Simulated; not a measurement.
**interstitial N in Na: molecular dynamics**

Purpose: to see whether the interstitial stays in its void or moves on. The start is relaxed first. Runs: 190 steps of 1 fs under a Nosé-Hoover thermostat at 1500 K; 300 steps of 1 fs at constant energy, with velocities drawn for 2100 K. The host cell (bcc) has 16 atoms; the extra atom is the last.

Method: DFT PBEsol, plane waves, PAW, scalar-relativistic, no spin polarisation.

**1. The system as given**

The cell holds 17 atoms (NNa16): a = 8.460 Å, b = 8.460 Å, c = 8.460 Å, α = 90.00°, β = 90.00°, γ = 90.00°.

As a file:

```xyz
17
Lattice="8.4600 0.0000 0.0000 0.0000 8.4600 0.0000 0.0000 0.0000 8.4600" Properties=species:S:1:pos:R:3 pbc="T T T"
Na    0.0000    0.0000    0.0000
Na    4.2300    0.0000    0.0000
Na    0.0000    4.2300    0.0000
Na    0.0000    0.0000    4.2300
Na    2.1150    2.1150    2.1150
Na    4.2300    4.2300    0.0000
Na    4.2300    0.0000    4.2300
Na    6.3450    2.1150    2.1150
Na    0.0000    4.2300    4.2300
Na    2.1150    6.3450    2.1150
Na    2.1150    2.1150    6.3450
Na    4.2300    4.2300    4.2300
Na    6.3450    6.3450    2.1150
Na    6.3450    2.1150    6.3450
Na    2.1150    6.3450    6.3450
Na    6.3450    6.3450    6.3450
N     4.2849    6.3184    7.4556
```

**2. Preparing the start**

Contents of input.yaml:

```yaml
crystal:
  lattice:
    - [8.46, 0.0, 0.0]
    - [0.0, 8.46, 0.0]
    - [0.0, 0.0, 8.46]
  atoms:
    - { symbol: Na, position: [0.0, 0.0, 0.0] }
    - { symbol: Na, position: [0.5, 0.0, 0.0] }
    - { symbol: Na, position: [0.0, 0.5, 0.0] }
    - { symbol: Na, position: [0.0, 0.0, 0.5] }
    - { symbol: Na, position: [0.25, 0.25, 0.25] }
    - { symbol: Na, position: [0.5, 0.5, 0.0] }
    - { symbol: Na, position: [0.5, 0.0, 0.5] }
    - { symbol: Na, position: [0.75, 0.25, 0.25] }
    - { symbol: Na, position: [0.0, 0.5, 0.5] }
    - { symbol: Na, position: [0.25, 0.75, 0.25] }
    - { symbol: Na, position: [0.25, 0.25, 0.75] }
    - { symbol: Na, position: [0.5, 0.5, 0.5] }
    - { symbol: Na, position: [0.75, 0.75, 0.25] }
    - { symbol: Na, position: [0.75, 0.25, 0.75] }
    - { symbol: Na, position: [0.25, 0.75, 0.75] }
    - { symbol: Na, position: [0.75, 0.75, 0.75] }
    - { symbol: "N", position: [0.5064844, 0.7468543, 0.8812817] }
basis:
  ecutwfc: 420.0
kpoints:
  mp_grid: { grid: [2, 2, 2] }
hamiltonian:
  xc: pbesol
scf:
  occupations: { method: fermi_dirac, width: 0.05 }
  lower_state_search: "off"
relax:
  f_tol: 0.08
  max_steps: 25
  adjacent_minimum: "off"
```

Command:

```console
$ dft run input.yaml --threads 2 --pin off --max-ram 5120MiB --backend cpu --events-out ev --progress --plain --runs-dir out
```

What it wrote, shortened:

```text
Warning: RAYON_NUM_THREADS=2 ignored (pool sized by the plan → 2); use --threads N
[...]
Pseudopotentials: kind: paw
Pseudopotential: Na, paw, valence charge 9, recommended cutoff 420 eV (normal), Na.paw
Pseudopotential: N, paw, valence charge 5, recommended cutoff 420 eV (normal), N.paw
Functional definition: PBEsol
[...]
Crystal: 17 atoms, lattice volume = 605.496 Å³
Basis set: ecut = 420 eV, 11753 PW (Γ), exchange–correlation on 120×120×120 points (8 copies of the dense FFT grid, shifted against one another)
Bands: 92, of which v1, the nominal top of the filled ones, is band 75 counted from 1 (74 counted from 0)
Symmetry: 1 space group operations
Space group: P1 (ITA 1), of the structure as read, at distance tolerance 8.5e-5 Å
k-points: 8
[...]
SCF iter   1: F=—  HF=-23990.126488 eV  |F-HF|=—  |Δ(HF+E_count)|=         —  Δρ=1.39e-2  dr2=3.33e0  ethr=1.77e-3  ⟨swp⟩=8.4  Hψ=2818  notcnv=0  defer=17
[...]
relax step   1: F+E_penalty+E_count = -23989.97860066 eV  Δ(F+E_penalty+E_count) = +0.000e0 eV  max|allowed force component| = 4.945e-1 eV/Å  Δτ_max = 0.0000 Å  (6 SCF iters, dr2 threshold 1.00e-4 eV, accepted)
[...]
relax step   4: F+E_penalty+E_count = -23990.36245278 eV  Δ(F+E_penalty+E_count) = -1.265e-1 eV  max|allowed force component| = 3.261e-1 eV/Å  Δτ_max = 0.1950 Å  (8 SCF iters, accepted)
[...]
relax step   5: F+E_penalty+E_count = -23990.53670500 eV  Δ(F+E_penalty+E_count) = -1.743e-1 eV  max|allowed force component| = 5.551e-1 eV/Å  Δτ_max = 0.1935 Å  (6 SCF iters, dr2 threshold 3.88e-5 eV, accepted)
```

**3. The log goes on: start relaxed**

The log, continued:

```text
SCF iter   1: F=—  HF=-23990.771484 eV  |F-HF|=—  |Δ(HF+E_count)|=         —  Δρ=5.12e-3  dr2=2.06e-1  ethr=8.69e-4  ⟨swp⟩=4.2  Hψ=1597  notcnv=0  defer=33
preconditioner: auto → Kerker (q_TF=auto, 2.160 Å⁻¹)  [metal: Δε(μ)=0.009 eV  Ē_g=3.264 eV  σ=0.050 eV  W_gap=0.04  n_scr=92 (ndim 8)  ℏωp=6.6 eV  f_vac=0.000  D(μ)=13.44/eV (n_scr^D=80)]
SCF iter   2: F=—  HF=-23990.743700 eV  |F-HF|=—  |Δ(HF+E_count)|=   2.78e-2  Δρ=2.55e-3  dr2=7.25e-2  ethr=1.38e-4  ⟨swp⟩=2.0  Hψ=1007  notcnv=0  defer=34
SCF iter   3: F=—  HF=-23990.733537 eV  |F-HF|=—  |Δ(HF+E_count)|=   1.02e-2  Δρ=4.15e-4  dr2=4.87e-3  ethr=4.87e-5  ⟨swp⟩=2.0  Hψ=840  notcnv=0  defer=34
SCF iter   4: F=—  HF=-23990.732894 eV  |F-HF|=—  |Δ(HF+E_count)|=   6.44e-4  Δρ=1.58e-4  dr2=5.16e-4  ethr=3.27e-6  ⟨swp⟩=2.0  Hψ=790  notcnv=0  defer=34
iter 5 did not close the SCF: its close was put off for the readings that it lacked (scf_convergence_deferred on its scf_iter line)
SCF iter   5: F=-23990.732802 eV  HF=-23990.732827 eV  |F-HF|=2.50e-5  |Δ(HF+E_count)|=   6.68e-5  Δρ=5.10e-5  dr2=5.12e-5  ethr=3.46e-7  ⟨swp⟩=1.9  Hψ=750  notcnv=0  defer=34
SCF iter   6: F=-23990.732811 eV  HF=-23990.732818 eV  |F-HF|=6.26e-6  |Δ(HF+E_count)|=   9.33e-6  Δρ=2.42e-5  dr2=1.00e-5  ethr=3.43e-8  ⟨swp⟩=2.0  Hψ=2081  notcnv=0
SCF 6 converged in 6 iterations: F = -23990.732811 eV  dr2 = 1.00e-5
relax step   6: F+E_penalty+E_count = -23990.73281132 eV  Δ(F+E_penalty+E_count) = -1.961e-1 eV  max|allowed force component| = 5.466e-1 eV/Å  Δτ_max = 0.1947 Å  (6 SCF iters, dr2 threshold 1.00e-4 eV, accepted)
SCF iter   1: F=—  HF=-23990.857118 eV  |F-HF|=—  |Δ(HF+E_count)|=         —  Δρ=4.64e-3  dr2=1.51e-1  ethr=5.30e-4  ⟨swp⟩=5.0  Hψ=1575  notcnv=0  defer=25
preconditioner: auto → Kerker (q_TF=auto, 2.160 Å⁻¹)  [metal: Δε(μ)=0.033 eV  Ē_g=3.260 eV  σ=0.050 eV  W_gap=0.16  n_scr=92 (ndim 8)  ℏωp=6.6 eV  f_vac=0.000  D(μ)=13.37/eV (n_scr^D=80)]
SCF iter   2: F=—  HF=-23990.833289 eV  |F-HF|=—  |Δ(HF+E_count)|=   2.38e-2  Δρ=2.31e-3  dr2=5.76e-2  ethr=1.01e-4  ⟨swp⟩=2.0  Hψ=966  notcnv=0  defer=33
SCF iter   3: F=—  HF=-23990.824593 eV  |F-HF|=—  |Δ(HF+E_count)|=   8.70e-3  Δρ=4.10e-4  dr2=4.53e-3  ethr=3.86e-5  ⟨swp⟩=2.0  Hψ=840  notcnv=0  defer=33
SCF iter   4: F=—  HF=-23990.824054 eV  |F-HF|=—  |Δ(HF+E_count)|=   5.40e-4  Δρ=1.43e-4  dr2=7.30e-4  ethr=3.04e-6  ⟨swp⟩=2.0  Hψ=753  notcnv=0  defer=33
SCF iter   5: F=—  HF=-23990.823945 eV  |F-HF|=—  |Δ(HF+E_count)|=   1.08e-4  Δρ=5.50e-5  dr2=6.98e-5  ethr=4.90e-7  ⟨swp⟩=2.0  Hψ=750  notcnv=0  defer=33
SCF iter   6: F=-23990.823924 eV  HF=-23990.823931 eV  |F-HF|=7.22e-6  |Δ(HF+E_count)|=   1.38e-5  Δρ=2.28e-5  dr2=1.06e-5  ethr=4.68e-8  ⟨swp⟩=3.0  Hψ=1894  notcnv=0
SCF 7 converged in 6 iterations: F = -23990.823924 eV  dr2 = 1.06e-5
relax step   7: F+E_penalty+E_count = -23990.82392419 eV  Δ(F+E_penalty+E_count) = -9.111e-2 eV  max|allowed force component| = 1.042e-1 eV/Å  Δτ_max = 0.1947 Å  (6 SCF iters, dr2 threshold 1.00e-4 eV, accepted)
iter 1 solved again at ethr=5.94e-5 eV; its pass at ethr=3.10e-3 eV (dr2=8.85e-2 eV) is discarded
SCF iter   1: F=—  HF=-23990.923001 eV  |F-HF|=—  |Δ(HF+E_count)|=         —  Δρ=4.20e-3  dr2=9.06e-2  ethr=5.94e-5  ⟨swp⟩=1.4  Hψ=2576  notcnv=0  defer=24
preconditioner: auto → Kerker (q_TF=auto, 2.160 Å⁻¹)  [metal: Δε(μ)=0.026 eV  Ē_g=3.247 eV  σ=0.050 eV  W_gap=0.13  n_scr=92 (ndim 8)  ℏωp=6.6 eV  f_vac=0.000  D(μ)=13.51/eV (n_scr^D=80)]
SCF iter   2: F=—  HF=-23990.905527 eV  |F-HF|=—  |Δ(HF+E_count)|=   1.75e-2  Δρ=2.04e-3  dr2=2.78e-2  ethr=5.94e-5  ⟨swp⟩=2.0  Hψ=813  notcnv=0  defer=24
SCF iter   3: F=—  HF=-23990.901221 eV  |F-HF|=—  |Δ(HF+E_count)|=   4.31e-3  Δρ=3.16e-4  dr2=1.94e-3  ethr=1.86e-5  ⟨swp⟩=2.0  Hψ=819  notcnv=0  defer=24
SCF iter   4: F=—  HF=-23990.901128 eV  |F-HF|=—  |Δ(HF+E_count)|=   9.32e-5  Δρ=9.27e-5  dr2=1.14e-4  ethr=1.30e-6  ⟨swp⟩=2.0  Hψ=761  notcnv=0  defer=24
SCF iter   5: F=—  HF=-23990.901118 eV  |F-HF|=—  |Δ(HF+E_count)|=   9.88e-6  Δρ=4.32e-5  dr2=1.91e-5  ethr=7.63e-8  ⟨swp⟩=2.0  Hψ=1303  notcnv=0  defer=24
SCF iter   6: F=—  HF=-23990.901025 eV  |F-HF|=—  |Δ(HF+E_count)|=   9.34e-5  Δρ=1.49e-5  dr2=4.31e-6  ethr=1.28e-8  ⟨swp⟩=2.0  Hψ=1291  notcnv=0  defer=24
SCF iter   7: F=—  HF=-23990.901024 eV  |F-HF|=—  |Δ(HF+E_count)|=   7.12e-7  Δρ=4.52e-6  dr2=3.53e-7  ethr=2.89e-9  ⟨swp⟩=2.0  Hψ=1172  notcnv=0  defer=24
SCF iter   8: F=-23990.901024 eV  HF=-23990.901024 eV  |F-HF|=3.31e-8  |Δ(HF+E_count)|=   6.00e-8  Δρ=1.37e-6  dr2=5.26e-8  ethr=6.71e-11  ⟨swp⟩=4.0  Hψ=2055  notcnv=0
SCF 8 converged in 8 iterations: F = -23990.901024 eV  dr2 = 5.26e-8
relax step   8: F+E_penalty+E_count = -23990.90102388 eV  Δ(F+E_penalty+E_count) = -7.710e-2 eV  max|allowed force component| = 4.331e-2 eV/Å  Δτ_max = 0.2000 Å  (8 SCF iters, accepted)
SCF iter   1: F=—  HF=-23990.937923 eV  |F-HF|=—  |Δ(HF+E_count)|=         —  Δρ=4.02e-3  dr2=8.09e-2  ethr=7.79e-4  ⟨swp⟩=5.2  Hψ=1754  notcnv=0  defer=23
preconditioner: auto → Kerker (q_TF=auto, 2.160 Å⁻¹)  [metal: Δε(μ)=0.048 eV  Ē_g=3.239 eV  σ=0.050 eV  W_gap=0.23  n_scr=92 (ndim 8)  ℏωp=6.6 eV  f_vac=0.000  D(μ)=13.02/eV (n_scr^D=80)]
SCF iter   2: F=—  HF=-23990.924102 eV  |F-HF|=—  |Δ(HF+E_count)|=   1.38e-2  Δρ=1.94e-3  dr2=2.34e-2  ethr=5.43e-5  ⟨swp⟩=2.0  Hψ=957  notcnv=0  defer=31
SCF iter   3: F=—  HF=-23990.921067 eV  |F-HF|=—  |Δ(HF+E_count)|=   3.04e-3  Δρ=3.08e-4  dr2=1.73e-3  ethr=1.57e-5  ⟨swp⟩=2.0  Hψ=793  notcnv=0  defer=31
SCF iter   4: F=—  HF=-23990.921040 eV  |F-HF|=—  |Δ(HF+E_count)|=   2.68e-5  Δρ=8.65e-5  dr2=1.58e-4  ethr=1.16e-6  ⟨swp⟩=2.0  Hψ=761  notcnv=0  defer=31
SCF iter   5: F=—  HF=-23990.921016 eV  |F-HF|=—  |Δ(HF+E_count)|=   2.33e-5  Δρ=3.49e-5  dr2=1.84e-5  ethr=1.06e-7  ⟨swp⟩=2.0  Hψ=777  notcnv=0  defer=31
SCF iter   6: F=—  HF=-23990.920991 eV  |F-HF|=—  |Δ(HF+E_count)|=   2.59e-5  Δρ=1.62e-5  dr2=4.44e-6  ethr=1.24e-8  ⟨swp⟩=2.0  Hψ=1281  notcnv=0  defer=31
SCF iter   7: F=—  HF=-23990.920989 eV  |F-HF|=—  |Δ(HF+E_count)|=   1.06e-6  Δρ=6.42e-6  dr2=6.83e-7  ethr=2.98e-9  ⟨swp⟩=2.0  Hψ=1284  notcnv=0  defer=31
SCF iter   8: F=-23990.920989 eV  HF=-23990.920989 eV  |F-HF|=3.84e-8  |Δ(HF+E_count)|=   1.89e-7  Δρ=1.68e-6  dr2=6.30e-8  ethr=6.71e-11  ⟨swp⟩=2.6  Hψ=2599  notcnv=0
SCF 9 converged in 8 iterations: F = -23990.920989 eV  dr2 = 6.30e-8
relax step   9: F+E_penalty+E_count = -23990.92098922 eV  Δ(F+E_penalty+E_count) = -1.997e-2 eV  max|allowed force component| = 5.743e-2 eV/Å  Δτ_max = 0.1922 Å  (8 SCF iters, accepted)
SCF converged after 8 iterations
Free energy (F): -23990.920989 eV
Harris-Foulkes:  -23990.920989 eV  (|F-HF|=3.84e-8)
Internal energy: -23990.813765 eV  (E = F + TS)
E sigma→0 (E₀):  -23990.867377 eV
Entropy (-TS):   -0.107225 eV (-6.307 meV/atom)
Fermi energy:    1.624834 eV
--- Per-component energies (eV) ---
  E_band       = -3843.365399
  E_kinetic    = 2048.654446
  E_local      = -24018.747379  (includes V_loc(G=0)·N_el)
  E_nonlocal   = 1900.337228
  E_hartree    = 8861.317069
  E_xc         = -661.364561
  E_vxc        = -853.902326  (∫ρ·V_xc dr)
  E_paw        = -4176.397654  (= ΣΔE_a)
  E_vpaw       = -642.345546  (= ΣTr[D̂ρ^β])
  E_aug_tail   = -0.000254  (compensation charges beyond the density's cutoff)
  E_ewald      = -7945.515858
  E_core_change = 0.903199  (= ΣΔE_core)
  E_smearing   = -0.107225  (= −TS)
  E_closure    = -0.000000  (closes the sum)
  Σ components = -23990.920989   (vs F -23990.920989, Δ=0.00e0)
--- Forces (eV/Å), atoms counted from 1 ---
  atom   1  Na     0.00104104    -0.00795999    -0.01265508
  atom   2  Na    -0.00221632     0.02029544    -0.00858481
  atom   3  Na     0.00107933     0.01130125    -0.01069416
  atom   4  Na    -0.00021299    -0.00310204     0.00846036
  atom   5  Na    -0.00115512    -0.00185920     0.00315025
  atom   6  Na    -0.00179483     0.01213434     0.00795909
  atom   7  Na     0.00044191     0.00556294    -0.00048575
  atom   8  Na     0.00140914    -0.00182659     0.00326392
  atom   9  Na    -0.00019239     0.00351886     0.00858454
  atom  10  Na    -0.01415641    -0.01637818    -0.00400991
  atom  11  Na    -0.00011788    -0.00190098     0.00472132
  atom  12  Na     0.00044081    -0.00152198    -0.00210838
  atom  13  Na     0.01207395    -0.01642276     0.00209745
  atom  14  Na     0.00020128    -0.00196494     0.00479341
  atom  15  Na    -0.05083477    -0.00482773     0.03076481
  atom  16  Na     0.05191652    -0.00525941     0.02218644
  atom  17  N      0.00207501     0.01021255    -0.05742691
  max |Σ_I F_I| component: 1.66e-5 eV/Å
--- Relaxed structure (9 steps of the walk, 9 accepted, 0 SCFs on fresh bases) ---
  F+E_penalty+E_count = -23990.92098922 eV   max|allowed force component| = 5.743e-2 eV/Å
  atoms:
    - { symbol: Na, position: [0.0003449781153646162, 0.009024983770864942, -0.004705020693961256] }
    - { symbol: Na, position: [0.5004510612039843, 0.024239807422616454, -0.0036142880717982295] }
    - { symbol: Na, position: [0.0003278042231641854, 0.49078886860490273, -0.004954351027225399] }
    - { symbol: Na, position: [0.0003324446254035872, -0.031350748428377886, 0.49013057249389935] }
    - { symbol: Na, position: [0.22716479907915402, 0.2500777683070657, 0.2663810506647753] }
    - { symbol: Na, position: [0.5004135576393838, 0.47305306722243295, -0.00529143779070774] }
    - { symbol: Na, position: [0.5004582203614875, 0.008555958827696216, 0.49129277750249306] }
    - { symbol: Na, position: [0.7735750775407988, 0.250071093456097, 0.2663369484581599] }
    - { symbol: Na, position: [0.0003281220165697071, 0.5312955909230005, 0.49018235364101637] }
    - { symbol: Na, position: [0.3028538472421044, 0.7508557003529537, 0.19226043232081003] }
    - { symbol: Na, position: [0.22694884522029207, 0.24977787241914137, 0.7179940810750017] }
    - { symbol: Na, position: [0.5004612718698828, 0.4911253830759422, 0.4911517356126989] }
    - { symbol: Na, position: [0.6981028323889047, 0.7508381330829799, 0.1916960359179885] }
    - { symbol: Na, position: [0.7738310463628437, 0.2497887162462019, 0.7179983441857858] }
    - { symbol: Na, position: [0.3077121023420059, 0.7499744533591739, 0.7937071052214651] }
    - { symbol: Na, position: [0.6930257363353398, 0.7500256220167341, 0.7943085219152819] }
    - { symbol: N, position: [0.5001526534333158, 0.7487120293405743, 0.9964068385743172] }
```

It took 66 s on 2 threads of Arm Neoverse V2, shared host; peak memory 1 GiB.

The steps of the relaxation:

```
step  energy from step 1 (eV/cell)  largest force component (eV/Å)
   1                        0.0000                          0.4945
   2                       -0.1354                          0.2025
   3                       -0.2574                          0.1223
   4                       -0.3839                          0.3261
   5                       -0.5581                          0.5551
   6                       -0.7542                          0.5466
   7                       -0.8453                          0.1042
   8                       -0.9224                          0.0433
   9                       -0.9424                          0.0574
```

Step 1 is the start.

Largest move: N17, 0.98 Å.

**4. Run 1**

190 steps of 1 fs under a Nosé-Hoover thermostat at 1500 K, from the relaxed start.

Contents of input.yaml:

```yaml
crystal:
  lattice:
    - [8.46, 0.0, 0.0]
    - [0.0, 8.46, 0.0]
    - [0.0, 0.0, 8.46]
  atoms:
    - { symbol: Na, position: [0.00034498, 0.00902498, -0.00470502] }
    - { symbol: Na, position: [0.50045106, 0.02423981, -0.00361429] }
    - { symbol: Na, position: [0.0003278, 0.49078887, -0.00495435] }
    - { symbol: Na, position: [0.00033244, -0.03135075, 0.49013057] }
    - { symbol: Na, position: [0.2271648, 0.25007777, 0.26638105] }
    - { symbol: Na, position: [0.50041356, 0.47305307, -0.00529144] }
    - { symbol: Na, position: [0.50045822, 0.00855596, 0.49129278] }
    - { symbol: Na, position: [0.77357508, 0.25007109, 0.26633695] }
    - { symbol: Na, position: [0.00032812, 0.53129559, 0.49018235] }
    - { symbol: Na, position: [0.30285385, 0.7508557, 0.19226043] }
    - { symbol: Na, position: [0.22694885, 0.24977787, 0.71799408] }
    - { symbol: Na, position: [0.50046127, 0.49112538, 0.49115174] }
    - { symbol: Na, position: [0.69810283, 0.75083813, 0.19169604] }
    - { symbol: Na, position: [0.77383105, 0.24978872, 0.71799834] }
    - { symbol: Na, position: [0.3077121, 0.74997445, 0.79370711] }
    - { symbol: Na, position: [0.69302574, 0.75002562, 0.79430852] }
    - { symbol: "N", position: [0.50015265, 0.74871203, 0.99640684] }
basis:
  ecutwfc: 420.0
kpoints:
  mp_grid: { grid: [2, 2, 2] }
hamiltonian:
  xc: pbesol
scf:
  occupations: { method: fermi_dirac, width: 0.05 }
  lower_state_search: "off"
md:
  timestep: 1
  n_steps: 190
  ensemble: nvt_nose_hoover
  temperature: 1500.0
  initial_velocities: maxwell_boltzmann
  seed: 708915
  nose_hoover: { tau: 100.0, chain_length: 3 }
```

Command:

```console
$ dft run input.yaml --threads 2 --pin off --max-ram 5120MiB --backend cpu --events-out ev --progress --plain --runs-dir out
```

What it wrote, shortened:

```text
Warning: md: disabling space-group detection — thermal motion breaks the input geometry's symmetry, so no spatial operation reduces the k-mesh or symmetrises the density; time reversal is kept, so that k and −k are solved as one point where they differ and the mesh holds both, and exact [...]
Warning: RAYON_NUM_THREADS=2 ignored (pool sized by the plan → 2); use --threads N
[...]
[... 3 set-up lines as earlier in the session ...]
[...]
md step    27: t =    27.00 fs  T =  1130.7 K  F+E_penalty+E_count = -23990.14780646 eV  E_kin = 2.338414 eV  conserved = -23987.81859995 eV  (2 SCF iters)
[...]
md step    36: t =    36.00 fs  T =   933.2 K  F+E_penalty+E_count = -23989.72474631 eV  E_kin = 1.930053 eV  conserved = -23987.81856743 eV  (3 SCF iters)
md step    37: t =    37.00 fs  T =   911.1 K  F+E_penalty+E_count = -23989.67675618 eV  E_kin = 1.884216 eV  conserved = -23987.81856202 eV  (2 SCF iters)
md step    38: t =    38.00 fs  T =   889.0 K  F+E_penalty+E_count = -23989.62882798 eV  E_kin = 1.838543 eV  conserved = -23987.81855637 eV  (2 SCF iters)
```

**5. The log goes on: dynamics from the start**

Output, continued, shortened:

```text
md step    39: t =    39.00 fs  T =   867.0 K  F+E_penalty+E_count = -23989.58104920 eV  E_kin = 1.793123 eV  conserved = -23987.81855036 eV  (2 SCF iters)
[...]
md step    59: t =    59.00 fs  T =   522.5 K  F+E_penalty+E_count = -23988.80274608 eV  E_kin = 1.080512 eV  conserved = -23987.81845493 eV  (2 SCF iters)
[...]
  atom   4  Na     0.12941549    -0.04339986    -0.43061293
  atom   5  Na    -0.24607955    -0.10149782     0.27183406
  atom   6  Na    -0.38874676    -0.22631181    -0.42998392
  atom   7  Na     0.00421417     0.23136510     0.14363232
  atom   8  Na     0.01424111    -0.01494204    -0.07606260
[...]
--- MD trajectory: 190 steps, t = 0.0 → 190.0 fs ---
  final state: T = 964.7 K   F+E_penalty+E_count = -23988.59471233 eV   E_kin = 1.995213 eV
  conserved energy: peak-to-peak 4.824e-4 eV (2.838e-5 eV/atom) over 190.0 fs
```

Wall time 17 min (2 threads of Arm Neoverse V2, shared host); peak memory 1.2 GiB.

[end of part 1 of 3]
